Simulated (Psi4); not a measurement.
**UPBE/jun-cc-pVTZ (density fitting with def2-universal-jkfit, sweep point 8) run of GeSiH5 (SMILES [SiH2][GeH3])**

What is the vertical ionisation energy of GeSiH5 at UPBE/jun-cc-pVTZ (density fitting with def2-universal-jkfit, sweep point 8)? Input form: a Python script.

The results are computed with Psi4 1.11.

**1. Starting point**

GeSiH5 has 7 atoms, charge 0, and is taken as a doublet. As SMILES, `[SiH2][GeH3]`. The coordinates come from a PBE0-D4/def2-TZVP relaxation.

Bond lengths: Si1–Ge2 2.370 Å, Si1–H3 1.489 Å, Si1–H4 1.489 Å, Ge2–H5 1.537 Å, Ge2–H6 1.541 Å, Ge2–H7 1.537 Å. Angles: Si1–Ge2–H5 109.6°, Si1–Ge2–H6 112.0°, Si1–Ge2–H7 109.7°, Ge2–Si1–H3 113.4°, Ge2–Si1–H4 113.3°, H5–Ge2–H6 108.4°, H5–Ge2–H7 108.7°, H6–Ge2–H7 108.4°, H3–Si1–H4 109.6°.

**2. The energy at UPBE/jun-cc-pVTZ (density fitting with def2-universal-jkfit, sweep point 8)**

Input file run.py:

```python
import psi4

psi4.set_memory('1600 MB')
psi4.set_num_threads(1)
psi4.set_output_file('output.dat', False)

mol = psi4.geometry("""
0 2
Si    -0.094700    -1.423600    -0.163400
Ge     0.288700     0.914700    -0.097700
H      0.173200    -2.103400     1.133900
H     -1.456400    -1.784700    -0.645400
H      0.037100     1.517100    -1.489000
H     -0.633800     1.622900     0.913200
H      1.746900     1.189100     0.302700
units angstrom
symmetry c1
""")

psi4.set_options({
    'basis': 'jun-cc-pVTZ',
    'reference': 'uks',
    'puream': True,
    'scf_type': 'df',
    'dft_radial_points': 99,
    'dft_spherical_points': 590,
    'maxiter': 100,
    'df_basis_scf': 'def2-universal-jkfit',
})

result, w = psi4.energy("pbe", return_wfn=True)
print('E =', round(result, 9))
```

The run is started by

```
$ python run.py
```

output.dat (excerpt; [...] marks lines left out):

```text
[...]
  Running in c1 symmetry.
[...]
  Nuclear repulsion =  161.873842239471173
[...]
  Multiplicity = 2
[...]
  Nalpha       = 26
  Nbeta        = 25
[...]
    Number of basis functions: 165
[...]
   @DF-UKS iter   1: -2367.38135518824311   -1.55751e+00   1.46753e-02 DIIS/ADIIS
[...]
   @DF-UKS iter  10: -2369.01373606146353   -2.80738e-08   3.93331e-07 DIIS
[...]
   @S^2 Observed:                7.535946830E-01
[...]
    Orbital Energies [Eh]
    ---------------------
    Alpha Occupied:
       1A   -397.070959     2A    -65.439898     3A    -49.179962
       4A    -43.792915     5A    -43.792505     6A    -43.792485
       7A     -5.974172     8A     -5.067983     9A     -4.188938
      10A     -4.188033    11A     -4.188022    12A     -3.482723
      13A     -3.477303    14A     -3.476966    15A     -1.096068
      16A     -1.095961    17A     -1.095381    18A     -1.093673
      19A     -1.093559    20A     -0.526736    21A     -0.458377
      22A     -0.328841    23A     -0.314446    24A     -0.302986
      25A     -0.276634    26A     -0.192191
    Alpha Virtual:
[...]
  @DF-UKS Final Energy: -2369.01373606146353
   => Energetics <=
    Nuclear Repulsion Energy =            161.8738422394711733
    One-Electron Energy =               -3621.0589359891891945
    Two-Electron Energy =                1191.4003540790954503
    DFT Exchange-Correlation Energy =    -101.2289963908410897
    Empirical Dispersion Energy =           0.0000000000000000
    VV10 Nonlocal Energy =                  0.0000000000000000
    Total Energy =                      -2369.0137360614635327
  UHF NO Occupations:
  HONO-2 :   24  A 1.9996445
  HONO-1 :   25  A 1.9989158
[...]
 Multipole Moments:
 ------------------------------------------------------------------------------------
     Multipole            Electronic (a.u.)      Nuclear  (a.u.)        Total (a.u.)
 ------------------------------------------------------------------------------------
 L = 1.  Multiply by 2.5417464519 to convert [e a0] to [Debye]
 Dipole X            :          2.0220273           -2.0235143           -0.0014870
 Dipole Y            :          6.9910155           -6.9605561            0.0304594
 Dipole Z            :         -0.6015042            0.6092153            0.0077111
 Magnitude           :                                                    0.0314554
[...]
```

Standard output:

```text
E = -2369.013736061
```

Run time: 29 s. Hardware: 1 thread of AMD EPYC 9R45 (Zen 5), shared host; peak memory 1.5 GiB.

**3. The singlet cation at the same level**

Input file run.py:

```python
import psi4

psi4.set_memory(1600000000)
psi4.set_num_threads(1)
psi4.set_output_file('geh5si.out', False)

geom = psi4.geometry("""
1 1
Si    -0.094700    -1.423600    -0.163400
Ge     0.288700     0.914700    -0.097700
H      0.173200    -2.103400     1.133900
H     -1.456400    -1.784700    -0.645400
H      0.037100     1.517100    -1.489000
H     -0.633800     1.622900     0.913200
H      1.746900     1.189100     0.302700
symmetry c1
""")

psi4.set_options({
    'basis': 'jun-cc-pVTZ',
    'puream': True,
    'scf_type': 'df',
    'dft_radial_points': 99,
    'dft_spherical_points': 590,
    'df_basis_scf': 'def2-universal-jkfit',
})

E, wfn = psi4.energy("pbe", molecule=geom, return_wfn=True)
print(f'pbe energy: {E:.10f} Eh')
for k, v in sorted(psi4.core.scalar_variables().items()):
    print(f'{k:45s} {v:18.10f}')
```

The run is started by

```
$ python run.py
```

geh5si.out (excerpt; [...] marks lines left out):

```text
[...]
  Running in c1 symmetry.
[...]
  Nuclear repulsion =  161.873842239471173
[...]
  Multiplicity = 1
[...]
  Nalpha       = 25
  Nbeta        = 25
[...]
    Number of basis functions: 165
[...]
   @DF-RKS iter   1: -2367.12759496666058   -1.30375e+00   1.45471e-02 DIIS/ADIIS
[...]
   @DF-RKS iter  10: -2368.70939472758027   -2.36651e-07   2.99170e-07 DIIS
[...]
    Orbital Energies [Eh]
    ---------------------
    Doubly Occupied:
       1A   -397.275855     2A    -65.729266     3A    -49.384851
       4A    -43.998576     5A    -43.997207     6A    -43.996833
       7A     -6.178622     8A     -5.352633     9A     -4.395815
      10A     -4.391741    11A     -4.390630    12A     -3.772404
      13A     -3.759075    14A     -3.758953    15A     -1.301681
      16A     -1.301336    17A     -1.299826    18A     -1.296966
      19A     -1.296466    20A     -0.745016    21A     -0.676188
      22A     -0.554834    23A     -0.512657    24A     -0.491453
      25A     -0.490963
[...]
  @DF-RKS Final Energy: -2368.70939472758027
   => Energetics <=
    Nuclear Repulsion Energy =            161.8738422394711733
    One-Electron Energy =               -3609.6698531592410291
    Two-Electron Energy =                1180.0409545001155038
    DFT Exchange-Correlation Energy =    -100.9543383079259371
    Empirical Dispersion Energy =           0.0000000000000000
    VV10 Nonlocal Energy =                  0.0000000000000000
    Total Energy =                      -2368.7093947275802748
[...]
 Multipole Moments:
 ------------------------------------------------------------------------------------
     Multipole            Electronic (a.u.)      Nuclear  (a.u.)        Total (a.u.)
 ------------------------------------------------------------------------------------
 L = 1.  Multiply by 2.5417464519 to convert [e a0] to [Debye]
 Dipole X            :          1.7731210           -2.0235143           -0.2503933
 Dipole Y            :          5.0905754           -6.9605561           -1.8699807
 Dipole Z            :         -0.7099532            0.6092153           -0.1007379
 Magnitude           :                                                    1.8893578
[...]
```

Standard output:

```text
pbe energy: -2368.7093947276 Eh
CURRENT ENERGY                                  -2368.7093947276
CURRENT REFERENCE ENERGY                        -2368.7093947276
DD SOLVATION ENERGY                                 0.0000000000
DFT FUNCTIONAL TOTAL ENERGY                     -2368.7093947276
DFT TOTAL ENERGY                                -2368.7093947276
DFT VV10 ENERGY                                     0.0000000000
DFT XC ENERGY                                    -100.9543383079
GRID ELECTRONS ALPHA                               25.0000000036
GRID ELECTRONS BETA                                25.0000000036
GRID ELECTRONS TOTAL                               50.0000000072
NUCLEAR REPULSION ENERGY                          161.8738422395
ONE-ELECTRON ENERGY                             -3609.6698531592
PCM POLARIZATION ENERGY                             0.0000000000
PE ENERGY                                           0.0000000000
SCF ITERATION ENERGY                            -2368.7093947276
SCF ITERATIONS                                     10.0000000000
SCF TOTAL ENERGY                                -2368.7093947276
TWO-ELECTRON ENERGY                              1180.0409545001
XC GRID RADIAL POINTS                              99.0000000000
XC GRID SPHERICAL POINTS                          590.0000000000
XC GRID TOTAL POINTS                           394501.0000000000
```

Wall time 22 s (1 thread of AMD EPYC 9R45 (Zen 5), shared host); peak memory 1.5 GiB.

**4. What came out**

At UPBE/jun-cc-pVTZ (density fitting with def2-universal-jkfit, sweep point 8):

| quantity | value |
| --- | --- |
| doublet GeSiH5: total energy | -2369.01374 Eh |
| doublet GeSiH5: dipole moment | 0.08 D |
| doublet GeSiH5: HOMO energy (highest over α and β) | -5.23 eV |
| doublet GeSiH5: LUMO energy (lowest over α and β) | -3.62 eV |
| doublet GeSiH5: ⟨S²⟩ | 0.754 |
| singlet cation: total energy | -2368.70939 Eh |
| singlet cation: HOMO energy | -13.36 eV |
| singlet cation: LUMO energy | -11.15 eV |
| singlet cation: HOMO–LUMO gap | 2.21 eV |
| vertical ionisation energy (to the singlet cation) | 8.282 eV |

**Reading.** Removing an electron at fixed nuclei costs 8.28 eV (799 kJ/mol). Only the singlet of the ionised species was computed; a triplet could lie lower.
